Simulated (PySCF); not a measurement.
**CHBrF− (SMILES F[CH-]Br): FCI/STO-3G**

Aim: the vertical singlet–triplet gap of CHBrF− at FCI/STO-3G, from 2 runs. The job is set up through a Python script.

The calculation is run with PySCF 2.14.0.

6 further runs of the same task are left out: 6 set aside as unsound or not needed.

**1. Starting point**

CHBrF− has 4 atoms, charge -1, and is taken as a singlet. As SMILES, `F[CH-]Br`. Geometry: relaxed at GFN2-xTB.

Bond lengths: F1–C2 1.430 Å, C2–Br3 2.064 Å, C2–H4 1.125 Å. Angles: F1–C2–Br3 104.4°, F1–C2–H4 101.8°, Br3–C2–H4 99.7°.

**2. The energy at FCI/STO-3G**

File job.py:

```python
from pyscf import gto, mcscf
from pyscf import fci

mol = gto.M(
    atom=[
    ('F', (-0.295210, -1.007570, 0.862400)),
    ('C', (0.332130, -0.350030, -0.242080)),
    ('Br', (-1.077140, 1.006110, -0.900600)),
    ('H', (1.040210, 0.351480, 0.280280)),
],
    charge=-1,
    basis='sto-3g',
    max_memory=1860,
    verbose=4,
    spin=0,
)

calc0 = mol.RHF()
calc0.conv_tol = 1e-10
calc0.kernel()
if not calc0.converged:
    calc0 = calc0.newton().run(calc0.mo_coeff, calc0.mo_occ)

cas = mcscf.CASCI(calc0, calc0.mo_coeff.shape[-1] - 11, (mol.nelec[0] - 11, mol.nelec[1] - 11))  # full CI above the frozen core
cas.fcisolver = fci.direct_spin0.FCI(mol)  # even spin states alone
cas.kernel()
print('<S^2> = %.4f' % cas.fcisolver.spin_square(cas.ci, cas.ncas, cas.nelecas)[0])
etot = cas.e_tot
print('Final energy', etot)
```

On the command line:

```
OMP_NUM_THREADS=1 python job.py
```

Log:

```text
PySCF version 2.14.0

[INPUT] num. atoms = 4
[INPUT] num. electrons = 52
[INPUT] charge = -1
[INPUT] spin (= nelec alpha-beta = 2S) = 0
[INPUT] symmetry False subgroup None
[INPUT] Mole.unit = angstrom
[INPUT] Symbol           X                Y                Z      unit          X                Y                Z       unit  Magmom
[INPUT]  1 F     -0.295210000000  -1.007570000000   0.862400000000 AA   -0.557866049233  -1.904031351328   1.629699809825 Bohr   0.0
[INPUT]  2 C      0.332130000000  -0.350030000000  -0.242080000000 AA    0.627634737752  -0.661460835382  -0.457464900235 Bohr   0.0
[INPUT]  3 Br    -1.077140000000   1.006110000000  -0.900600000000 AA   -2.035499597814   1.901272351186  -1.701887347783 Bohr   0.0
[INPUT]  4 H      1.040210000000   0.351480000000   0.280280000000 AA    1.965712012034   0.664200938262   0.529652438193 Bohr   0.0

nuclear repulsion = 146.19752809996
number of shells = 15
number of NR pGTOs = 87
number of NR cGTOs = 29
basis = sto-3g
ecp = {}

******** <class 'pyscf.scf.hf.RHF'> ********
method = RHF
initial guess = minao
damping factor = 0
level_shift factor = 0
DIIS = <class 'pyscf.scf.diis.CDIIS'>
diis_start_cycle = 1
diis_space = 8
diis_damp = 0
SCF conv_tol = 1e-10
SCF conv_tol_grad = None
SCF max_cycles = 50
direct_scf = True
direct_scf_tol = 1e-13
Set gradient conv threshold to 1e-05
Initial guess from minao.
init E= -2676.57019635641
  HOMO = -0.245426226635506  LUMO = 0.0449615769591005  gap/eV = 7.90185
cycle= 1 E= -2680.41360140748  delta_E= -3.84  |g|= 0.33  |ddm|= 2.46
  HOMO = 0.0524397484473831  LUMO = 0.617384439051372  gap/eV = 15.37293
cycle= 2 E= -2680.47393778652  delta_E= -0.0603  |g|= 0.103  |ddm|= 0.756
  HOMO = 0.0755796183464251  LUMO = 0.673368543351635  gap/eV = 16.26667
cycle= 3 E= -2680.47990068643  delta_E= -0.00596  |g|= 0.038  |ddm|= 0.203
  HOMO = 0.0662342059555754  LUMO = 0.669093915238119  gap/eV = 16.40465
cycle= 4 E= -2680.48170147782  delta_E= -0.0018  |g|= 0.0117  |ddm|= 0.174
  HOMO = 0.0668746279407667  LUMO = 0.66994014515261  gap/eV = 16.41025
cycle= 5 E= -2680.48191993004  delta_E= -0.000218  |g|= 0.00271  |ddm|= 0.0699
  HOMO = 0.0659687403649357  LUMO = 0.670132093551837  gap/eV = 16.44012
cycle= 6 E= -2680.48193116583  delta_E= -1.12e-05  |g|= 0.00073  |ddm|= 0.0147
  HOMO = 0.066016443535968  LUMO = 0.669971470008799  gap/eV = 16.43445
cycle= 7 E= -2680.48193188943  delta_E= -7.24e-07  |g|= 8.78e-05  |ddm|= 0.00391
  HOMO = 0.0660045987940582  LUMO = 0.66997773457732  gap/eV = 16.43495
cycle= 8 E= -2680.48193189693  delta_E= -7.5e-09  |g|= 1.88e-05  |ddm|= 0.000322
  HOMO = 0.0660075034586235  LUMO = 0.669976409850756  gap/eV = 16.43483
cycle= 9 E= -2680.48193189726  delta_E= -3.23e-10  |g|= 5.31e-06  |ddm|= 5.91e-05
  HOMO = 0.0660064330898494  LUMO = 0.669976227653256  gap/eV = 16.43486
cycle= 10 E= -2680.48193189729  delta_E= -3.05e-11  |g|= 4.31e-07  |ddm|= 2.05e-05
  HOMO = 0.0660065195583389  LUMO = 0.66997632807517  gap/eV = 16.43486
Extra cycle  E= -2680.48193189729  delta_E= 1.36e-12  |g|= 1.83e-07  |ddm|= 8.49e-07
converged SCF energy = -2680.48193189729

******** <class 'pyscf.mcscf.casci.CASCI'> ********
CAS (15e+15e, 18o), ncore = 11, nvir = 0
natorb = False
canonicalization = True
sorting_mo_energy = False
******** <class 'pyscf.fci.direct_spin0.FCISolver'> ********
max. cycles = 100
conv_tol = 1e-10
davidson only = False
linear dependence = 1e-14
level shift = 0.001
max iter space = 12
nroots = 1
pspace_size = 400
spin = None
Density matrix diagonal elements [1.99999463 1.99999928 1.99999952 1.99999998 1.99999998 1.99715115
 1.9944729  1.9870731  1.98339113 1.9893087  1.98039651 1.98732445
 1.9941092  1.99750128 1.97146314 0.04629964 0.0428217  0.02869372]
CASCI converged
CASCI E = -2680.56367389410  E(CI) = -236.997075055413  S^2 = 0.0000000
<S^2> = 0.0000
Final energy -2680.5636738940984
```

Wall time 35 s (1 thread of Arm Neoverse V1, shared host); peak memory 0.26 GiB.

**3. The triplet, same level**

File mol.xyz:

```xyz
4
CHBrF
F     -0.295210    -1.007570     0.862400
C      0.332130    -0.350030    -0.242080
Br    -1.077140     1.006110    -0.900600
H      1.040210     0.351480     0.280280
```

File job.py:

```python
from pyscf import gto, scf, mcscf

mol = gto.Mole()
mol.atom = 'mol.xyz'
mol.max_memory = 1860
mol.spin = 2
mol.charge = -1
mol.basis = 'sto-3g'
mol.verbose = 3
mol.build()

myscf = scf.ROHF(mol)
myscf.conv_tol = 1e-10
myscf.kernel()
if not myscf.converged:
    myscf = myscf.newton().run(myscf.mo_coeff, myscf.mo_occ)

cas = mcscf.CASCI(myscf, myscf.mo_coeff.shape[-1] - 11, (mol.nelec[0] - 11, mol.nelec[1] - 11))  # full CI above the frozen core
cas.fix_spin_(ss=2.0)
cas.kernel()
etot = cas.e_tot
print('E(%s) = %.9f' % ('FCI', etot))
```

On the command line:

```
OMP_NUM_THREADS=1 python job.py
```

Log:

```text
converged SCF energy = -2680.3528409639
CASCI E = -2680.42075320504  E(CI) = -236.865571033446  S^2 = 2.0000000
E(FCI) = -2680.420753205
```

It took 39 s on 1 thread of Arm Neoverse V1, shared host; peak memory 0.22 GiB.

**4. Results**

At FCI/STO-3G, 11 core orbitals frozen:

```
                                                      quantity           value
                                         singlet: total energy  -2680.56367 Eh
                  singlet: HOMO energy (Hartree–Fock orbitals)         1.80 eV
                  singlet: LUMO energy (Hartree–Fock orbitals)        18.23 eV
singlet: HOMO–LUMO gap (to an unbound level, set by the basis)        16.43 eV
         singlet: correlation energy (11 core orbitals frozen)       -81.7 mEh
                                         triplet: total energy  -2680.42075 Eh
         triplet: correlation energy (11 core orbitals frozen)       -67.9 mEh
              vertical energy of the triplet above the singlet        3.889 eV
```

At this shape the triplet lies 3.89 eV (375 kJ/mol) above the singlet. For an anion a state so high probably lies above electron detachment. In a minimal basis such a difference can be off by several eV, whatever the method. The HOMO (singlet) lies at positive energy, 1.80 eV: the electron is unbound at this level or held by a compact basis; values depend on the basis. The HOMO (triplet) lies at positive energy, 13.20 eV: the electron is unbound at this level or held by a compact basis; values depend on the basis.
